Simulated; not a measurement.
# AlClH₂O with the probe HF: a probe moved round a molecule

A grid of calculations on AlClH₂O (SMILES [OH][AlH][Cl]) with the probe HF, to see where the energy is lowest and how it rises around there.

Program: an electronic-structure code. Level of theory: RKS PBE-D4/def2-SVPD. These are calculated values, not measurements.

**1. Where the work starts**

5 atoms, charge 0, spin multiplicity 1.

Atoms are counted from 1 here; the program's logs count them from 0.

Bond lengths: O1–Al2 1.723 Å, O1–H4 0.969 Å, Al2–Cl3 2.129 Å, Al2–H5 1.573 Å. Angles: Al2–O1–H4 124.1°, O1–Al2–Cl3 120.0°, O1–Al2–H5 118.9°, Cl3–Al2–H5 121.1°.

Geometry (Å):

```mol
AlClH2O
  3D, bonds by distance, orders not assigned

  5  4  0  0  0  0  0  0  0  0999 V2000
   -1.1288    0.3814   -0.5324 O   0  0
    0.4440    0.1865    0.1429 Al  0  0
    1.1325   -1.7509    0.6962 Cl  0  0
   -1.7472   -0.3487   -0.6874 H   0  0
    1.3493    1.4580    0.3393 H   0  0
  1  2  8  0
  1  4  8  0
  2  3  8  0
  2  5  8  0
M  END
```

This geometry comes from a loose relaxation at PBE in a small basis, which is not shown.

**2. Geometry optimisation**

Input file input.yaml:

```yaml
crystal:
  periodic: [false, false, false]
  atoms:
    - { symbol: O, position_ang: [-1.128823, 0.381394, -0.532356] }
    - { symbol: Al, position_ang: [0.444038, 0.186517, 0.142903] }
    - { symbol: Cl, position_ang: [1.132522, -1.750915, 0.696199] }
    - { symbol: H, position_ang: [-1.747232, -0.348726, -0.687399] }
    - { symbol: H, position_ang: [1.349294, 1.458029, 0.339253] }
basis:
  gaussian: { orbitals: def2-SVPD }
hamiltonian:
  xc: pbe
  dispersion: d4
output:
  forces: true
relax:
  f_tol: 0.003
  max_steps: 120
```

Command:

```console
$ dft run input.yaml --threads 1 --pin off --max-ram 2560MiB --backend cpu --events-out ev --progress --plain --runs-dir out
```

The program printed (excerpt; [...] marks lines left out):

```text
Warning: RAYON_NUM_THREADS=1 ignored (pool sized by the plan → 1); use --threads N
[...]
Functional definition: PBE
[...]
818 factors; their error is unknown
[...]
mean field -21184.12774657 eV, -778.5023355691 hartree, gradient 3.8e-5 eV, S^2 0.000000; 0 other end points of the search recorded, 0 dependent functions left out
[...]
reference -21184.12779211 eV, -778.5023372425 hartree; 20, 20 occupied and 70, 70 virtual orbitals, 818 factors
relax step   1: F+E_penalty+E_count = -21184.20637855 eV  Δ(F+E_penalty+E_count) = +0.000e0 eV  max|allowed force component| = 3.716e-3 eV/Å  Δτ_max = 0.0000 Å  (26 SCF iters, accepted)
[...]
relax step   2: F+E_penalty+E_count = -21184.20638233 eV  Δ(F+E_penalty+E_count) = -3.786e-6 eV  max|allowed force component| = 1.653e-3 eV/Å  Δτ_max = 0.0011 Å  (22 SCF iters, accepted)
818 factors; their error is unknown
[...]
mean field -21184.12773981 eV, -778.5023353205 hartree, gradient 5.7e-6 eV, S^2 0.000000; 1 other end points of the search recorded, 0 dependent functions left out
[...]
reference -21184.12778535 eV, -778.5023369940 hartree; 20, 20 occupied and 70, 70 virtual orbitals, 818 factors
Total energy: -21184.20642787 eV, -778.5052270534 hartree
Atom 0 at    -1.128288     0.380983    -0.533267 Å, force    -0.000949     0.000489     0.000521 eV/Å
Atom 1 at     0.444197     0.186930     0.143033 Å, force     0.000070    -0.000090    -0.001368 eV/Å
Atom 2 at     1.131579    -1.751039     0.695660 Å, force    -0.000709    -0.000213     0.000195 eV/Å
Atom 3 at    -1.747075    -0.349160    -0.686347 Å, force     0.001653    -0.000422     0.000336 eV/Å
Atom 4 at     1.349387     1.458584     0.339521 Å, force    -0.000065     0.000235     0.000317 eV/Å
Dipole moment:    -0.121742     0.015013    -0.051759 e Å
```

Wall time 6 s (1 thread of Arm Neoverse V2, shared host); peak memory 0.15 GiB.

Relaxation path:

```
step  energy from step 1 (eV)  largest force component (eV/Å)
   1                   0.0000                          0.0037
   2                   0.0000                          0.0017
```

Close pairs (by a distance rule), those that changed most:

```
   bond  before (Å)  after (Å)  change (Å)
 Al2–H5       1.573      1.573      +0.000
  O1–H4       0.969      0.969      -0.000
Al2–Cl3       2.129      2.129      -0.000
 O1–Al2       1.723      1.723      -0.000
```

**3. Reference run: HF, relaxed**

Input file input.yaml:

```yaml
crystal:
  periodic: [false, false, false]
  atoms:
    - { symbol: F, position_ang: [0.0, 0.0, 0.038757] }
    - { symbol: H, position_ang: [0.0, 0.0, 0.971243] }
basis:
  gaussian: { orbitals: def2-SVPD }
hamiltonian:
  xc: pbe
  dispersion: d4
output:
  forces: true
relax:
  f_tol: 0.003
  max_steps: 120
```

Command:

```console
$ dft run input.yaml --threads 1 --pin off --max-ram 2560MiB --backend cpu --events-out ev --progress --plain --runs-dir out
```

The program printed (excerpt; [...] marks lines left out):

```text
Warning: RAYON_NUM_THREADS=1 ignored (pool sized by the plan → 1); use --threads N
[...]
[... 1 set-up line as earlier in the session ...]
[...]
249 factors; their error is unknown
[...]
mean field -2728.74836113 eV, -100.2796526594 hartree, gradient 5.5e-5 eV, S^2 0.000000; 0 other end points of the search recorded, 0 dependent functions left out
[...]
reference -2728.74838799 eV, -100.2796536466 hartree; 5, 5 occupied and 26, 26 virtual orbitals, 249 factors
relax step   1: F+E_penalty+E_count = -2728.75026010 eV  Δ(F+E_penalty+E_count) = +0.000e0 eV  max|allowed force component| = 6.957e-4 eV/Å  Δτ_max = 0.0000 Å  (20 SCF iters, accepted)
Total energy: -2728.75028696 eV, -100.2797234325 hartree
Atom 0 at     0.000000     0.000000     0.038757 Å, force    -0.000000     0.000000     0.000696 eV/Å
Atom 1 at     0.000000     0.000000     0.971243 Å, force     0.000000    -0.000000    -0.000696 eV/Å
Dipole moment:     0.000000    -0.000000     0.373225 e Å
```

It took 0.18 s on 1 thread of Arm Neoverse V2, shared host; peak memory 0.067 GiB.

**4. Setting up the map**

The probe is moved over a plane parallel to the molecule's main plane, 2.70 Å above it (x and y are the axes of that plane, centred on the molecule).

The axes are (1) x of the probe's F atom: 11 values from −3.0 Å; (2) y of the probe's F atom: 13 values from −3.6 Å.

Nothing else is relaxed (molecule and probe rigid, the probe upright with F nearest the plane). Energies count from molecule and probe far apart, each relaxed in its own basis (no counterpoise correction). Points are written as (first, second).

The probe HF moves over a plane: parallel to the molecule's main plane, 2.70 Å above it. The molecule is turned into the frame of its main axes, as the inputs below show.

Of the runs on the grid, 3 are shown in the steps below; the others differ only in the two coordinates.

**5. Point (1.8 Å, 1.2 Å)**

Input file input.yaml:

```yaml
crystal:
  periodic: [false, false, false]
  atoms:
    - { symbol: O, position_ang: [1.582341, -0.364113, 0.0] }
    - { symbol: Al, position_ang: [0.174928, 0.629333, 0.0] }
    - { symbol: Cl, position_ang: [-1.757269, -0.26522, 0.0] }
    - { symbol: H, position_ang: [1.562575, -1.333158, -0.001103] }
    - { symbol: H, position_ang: [0.348227, 2.192997, 0.000892] }
    - { symbol: F, position_ang: [1.8, 1.2, 2.7] }
    - { symbol: H, position_ang: [1.8, 1.2, 3.632486] }
basis:
  gaussian: { orbitals: def2-SVPD }
hamiltonian:
  xc: pbe
  dispersion: d4
output:
  forces: true
```

Command:

```console
$ dft run input.yaml --threads 1 --pin off --max-ram 2560MiB --backend cpu --events-out ev --progress --plain --runs-dir out
```

The program printed (excerpt; [...] marks lines left out):

```text
Warning: RAYON_NUM_THREADS=1 ignored (pool sized by the plan → 1); use --threads N
[...]
[... 1 set-up line as earlier in the session ...]
[...]
1067 factors; their error is unknown
[...]
mean field -23912.93963056 eV, -878.7843226504 hartree, gradient 6.1e-5 eV, S^2 0.000000; 0 other end points of the search recorded, 0 dependent functions left out
[...]
reference -23912.93968348 eV, -878.7843245954 hartree; 25, 25 occupied and 96, 96 virtual orbitals, 1067 factors
Total energy: -23913.04108312 eV, -878.7880509632 hartree
Atom 0 at     1.582341    -0.364113     0.000000 Å, force    -0.013611    -0.088493    -0.119465 eV/Å
Atom 1 at     0.174928     0.629333     0.000000 Å, force     0.194520     0.089266     0.197156 eV/Å
Atom 2 at    -1.757269    -0.265220     0.000000 Å, force    -0.060695    -0.030199    -0.000805 eV/Å
Atom 3 at     1.562575    -1.333158    -0.001103 Å, force    -0.007393     0.026818    -0.006604 eV/Å
Atom 4 at     0.348227     2.192997     0.000892 Å, force    -0.041257    -0.001185    -0.069369 eV/Å
Atom 5 at     1.800000     1.200000     2.700000 Å, force    -0.075855    -0.010322    -0.042227 eV/Å
Atom 6 at     1.800000     1.200000     3.632486 Å, force     0.004292     0.014115     0.041316 eV/Å
Dipole moment:     0.161857    -0.057591     0.428224 e Å
```

Run time: 3.4 s. Hardware: 1 thread of Arm Neoverse V2, shared host; peak memory 0.14 GiB.

Energy on the map's scale: −84 meV.

**6. Grid point (0.0 Å, −1.8 Å)**

Edit input.yaml of step 5 so:

```diff
@@ -8,4 +8,4 @@
     - { symbol: H, position_ang: [0.348227, 2.192997, 0.000892] }
-    - { symbol: F, position_ang: [1.8, 1.2, 2.7] }
-    - { symbol: H, position_ang: [1.8, 1.2, 3.632486] }
+    - { symbol: F, position_ang: [0.0, -1.8, 2.7] }
+    - { symbol: H, position_ang: [0.0, -1.8, 3.632486] }
 basis:
```

Command:

```console
$ dft run input.yaml --threads 1 --pin off --max-ram 2560MiB --backend cpu --events-out ev --progress --plain --runs-dir out
```

The program printed (excerpt; [...] marks lines left out):

```text
Warning: RAYON_NUM_THREADS=1 ignored (pool sized by the plan → 1); use --threads N
[...]
[... 1 set-up line as earlier in the session ...]
[...]
1067 factors; their error is unknown
[...]
mean field -23912.93167784 eV, -878.7840303935 hartree, gradient 5.5e-5 eV, S^2 0.000000; 0 other end points of the search recorded, 0 dependent functions left out
[...]
reference -23912.93173002 eV, -878.7840323108 hartree; 25, 25 occupied and 96, 96 virtual orbitals, 1067 factors
Total energy: -23913.03415139 eV, -878.7877962268 hartree
Atom 0 at     1.582341    -0.364113     0.000000 Å, force     0.039149     0.059272    -0.083916 eV/Å
Atom 1 at     0.174928     0.629333     0.000000 Å, force     0.001180    -0.136149     0.100470 eV/Å
Atom 2 at    -1.757269    -0.265220     0.000000 Å, force    -0.023027     0.039075    -0.055825 eV/Å
Atom 3 at     1.562575    -1.333158    -0.001103 Å, force    -0.044977     0.004161     0.052252 eV/Å
Atom 4 at     0.348227     2.192997     0.000892 Å, force     0.002471     0.013794    -0.005470 eV/Å
Atom 5 at     0.000000    -1.800000     2.700000 Å, force     0.031065     0.033935    -0.037683 eV/Å
Atom 6 at     0.000000    -1.800000     3.632486 Å, force    -0.005862    -0.014089     0.030172 eV/Å
Dipole moment:     0.109887    -0.116233     0.414249 e Å
```

Run time: 3.3 s. Hardware: 1 thread of Arm Neoverse V2, shared host; peak memory 0.14 GiB.

That is −77 meV from the zero.

**7. Grid point (0.0 Å, 0.6 Å)**

Edit input.yaml of step 6 so:

```diff
@@ -8,4 +8,4 @@
     - { symbol: H, position_ang: [0.348227, 2.192997, 0.000892] }
-    - { symbol: F, position_ang: [0.0, -1.8, 2.7] }
-    - { symbol: H, position_ang: [0.0, -1.8, 3.632486] }
+    - { symbol: F, position_ang: [0.0, 0.6, 2.7] }
+    - { symbol: H, position_ang: [0.0, 0.6, 3.632486] }
 basis:
```

Command:

```console
$ dft run input.yaml --threads 1 --pin off --max-ram 2560MiB --backend cpu --events-out ev --progress --plain --runs-dir out
```

The program printed (excerpt; [...] marks lines left out):

```text
Warning: RAYON_NUM_THREADS=1 ignored (pool sized by the plan → 1); use --threads N
[...]
[... 1 set-up line as earlier in the session ...]
[...]
1067 factors; their error is unknown
[...]
mean field -23913.03128693 eV, -878.7876909600 hartree, gradient 6.3e-5 eV, S^2 0.000000; 0 other end points of the search recorded, 0 dependent functions left out
[...]
reference -23913.03133841 eV, -878.7876928517 hartree; 25, 25 occupied and 96, 96 virtual orbitals, 1067 factors
Total energy: -23913.14225891 eV, -878.7917691051 hartree
Atom 0 at     1.582341    -0.364113     0.000000 Å, force     0.085068    -0.083181    -0.109108 eV/Å
Atom 1 at     0.174928     0.629333     0.000000 Å, force     0.002089     0.073130     0.433467 eV/Å
Atom 2 at    -1.757269    -0.265220     0.000000 Å, force    -0.097027    -0.055377    -0.136137 eV/Å
Atom 3 at     1.562575    -1.333158    -0.001103 Å, force    -0.021452     0.038278    -0.002217 eV/Å
Atom 4 at     0.348227     2.192997     0.000892 Å, force    -0.002495     0.003435    -0.106206 eV/Å
Atom 5 at     0.000000     0.600000     2.700000 Å, force     0.022413     0.016419    -0.119610 eV/Å
Atom 6 at     0.000000     0.600000     3.632486 Å, force     0.011404     0.007297     0.039811 eV/Å
Dipole moment:     0.116684    -0.064439     0.521589 e Å
```

Wall time 3.5 s (1 thread of Arm Neoverse V2, shared host); peak memory 0.14 GiB.

Energy on the map's scale: −186 meV.

**8. Energy over the grid**

143 points were computed. Energies in meV, from molecule and probe far apart, each relaxed in its own basis (no counterpoise correction):

| y of the probe's F atom (Å) ↓, x of the probe's F atom (Å) → | −3.0 | −2.4 | −1.8 | −1.2 | −0.6 | 0.0 | 0.6 | 1.2 | 1.8 | 2.4 | 3.0 |
| --- | --- | --- | --- | --- | --- | --- | --- | --- | --- | --- | --- |
| 3.6 | −6 | −13 | −21 | −29 | −35 | −37 | −35 | −31 | −23 | −14 | −7 |
| 3.0 | −12 | −23 | −37 | −49 | −58 | −60 | −57 | −50 | −39 | −25 | −12 |
| 2.4 | −17 | −33 | −53 | −74 | −90 | −95 | −89 | −76 | −58 | −37 | −18 |
| 1.8 | −18 | −33 | −58 | −93 | −126 | −142 | −134 | −108 | −77 | −47 | −23 |
| 1.2 | −9 | −16 | −41 | −92 | −149 | −180 | −171 | −131 | −84 | −48 | −23 |
| 0.6 | 8 | 19 | 6 | −56 | −138 | −186 | −177 | −126 | −70 | −36 | −17 |
| 0.0 | 23 | 54 | 57 | −6 | −100 | −156 | −149 | −95 | −43 | −20 | −11 |
| −0.6 | 23 | 56 | 65 | 13 | −67 | −117 | −111 | −67 | −30 | −16 | −11 |
| −1.2 | 10 | 29 | 30 | −4 | −56 | −90 | −90 | −65 | −41 | −28 | −20 |
| −1.8 | −4 | 3 | −2 | −23 | −54 | −77 | −82 | −71 | −56 | −42 | −29 |
| −2.4 | −9 | −10 | −15 | −28 | −47 | −63 | −69 | −67 | −58 | −46 | −32 |
| −3.0 | −7 | −10 | −16 | −24 | −34 | −44 | −51 | −53 | −49 | −40 | −29 |
| −3.6 | −3 | −6 | −10 | −16 | −23 | −30 | −35 | −38 | −36 | −31 | −24 |

The largest force on an atom (eV/Å) at each point:

| y of the probe's F atom (Å) ↓, x of the probe's F atom (Å) → | −3.0 | −2.4 | −1.8 | −1.2 | −0.6 | 0.0 | 0.6 | 1.2 | 1.8 | 2.4 | 3.0 |
| --- | --- | --- | --- | --- | --- | --- | --- | --- | --- | --- | --- |
| 3.6 | 0.06 | 0.08 | 0.10 | 0.12 | 0.14 | 0.15 | 0.15 | 0.14 | 0.12 | 0.10 | 0.08 |
| 3.0 | 0.08 | 0.10 | 0.13 | 0.16 | 0.18 | 0.20 | 0.20 | 0.19 | 0.16 | 0.13 | 0.10 |
| 2.4 | 0.10 | 0.12 | 0.16 | 0.20 | 0.25 | 0.28 | 0.28 | 0.25 | 0.20 | 0.16 | 0.12 |
| 1.8 | 0.12 | 0.15 | 0.19 | 0.26 | 0.32 | 0.36 | 0.36 | 0.32 | 0.25 | 0.19 | 0.15 |
| 1.2 | 0.14 | 0.17 | 0.22 | 0.29 | 0.38 | 0.43 | 0.42 | 0.37 | 0.29 | 0.21 | 0.16 |
| 0.6 | 0.16 | 0.28 | 0.38 | 0.37 | 0.38 | 0.44 | 0.44 | 0.38 | 0.30 | 0.22 | 0.17 |
| 0.0 | 0.22 | 0.41 | 0.55 | 0.50 | 0.35 | 0.40 | 0.40 | 0.35 | 0.33 | 0.24 | 0.18 |
| −0.6 | 0.21 | 0.39 | 0.53 | 0.47 | 0.31 | 0.32 | 0.32 | 0.35 | 0.35 | 0.27 | 0.18 |
| −1.2 | 0.16 | 0.26 | 0.33 | 0.30 | 0.21 | 0.23 | 0.24 | 0.28 | 0.28 | 0.23 | 0.16 |
| −1.8 | 0.13 | 0.15 | 0.16 | 0.16 | 0.16 | 0.17 | 0.18 | 0.19 | 0.20 | 0.17 | 0.14 |
| −2.4 | 0.10 | 0.11 | 0.12 | 0.12 | 0.12 | 0.13 | 0.14 | 0.14 | 0.14 | 0.12 | 0.10 |
| −3.0 | 0.07 | 0.08 | 0.08 | 0.08 | 0.08 | 0.09 | 0.10 | 0.10 | 0.10 | 0.09 | 0.08 |
| −3.6 | 0.06 | 0.06 | 0.06 | 0.06 | 0.06 | 0.06 | 0.07 | 0.07 | 0.07 | 0.07 | 0.06 |

**9. What came out**

| quantity | value |
| --- | --- |
| lowest point | (0.0 Å, 0.6 Å), −186 meV |
| highest computed point | (−1.8 Å, −0.6 Å), 250 meV above the lowest |
| largest force on an atom (eV/Å) | 0.06 at (−3.0 Å, −3.6 Å) to 0.55 at (−1.8 Å, 0.0 Å); 0.44 at the lowest point |
| time for the whole task | 10 min on 1 thread, shared host |

In words: The lowest computed point is at (0.0 Å, 0.6 Å), −186 meV from molecule and probe far apart, each relaxed in its own basis (no counterpoise correction). The grid is coarse, so the lowest point of the scanned range may lie between grid points; coordinates that were held can hide deeper minima. The grid shows no other well, apart from its symmetry copies. The highest computed point, (−1.8 Å, −0.6 Å), lies 250 meV above the lowest. Near the minimum the curvatures are about 0.11 and 0.15 eV/Å² along the soft and the stiff direction. No counterpoise correction was made, so wells between separate parts tend to come out somewhat too deep.
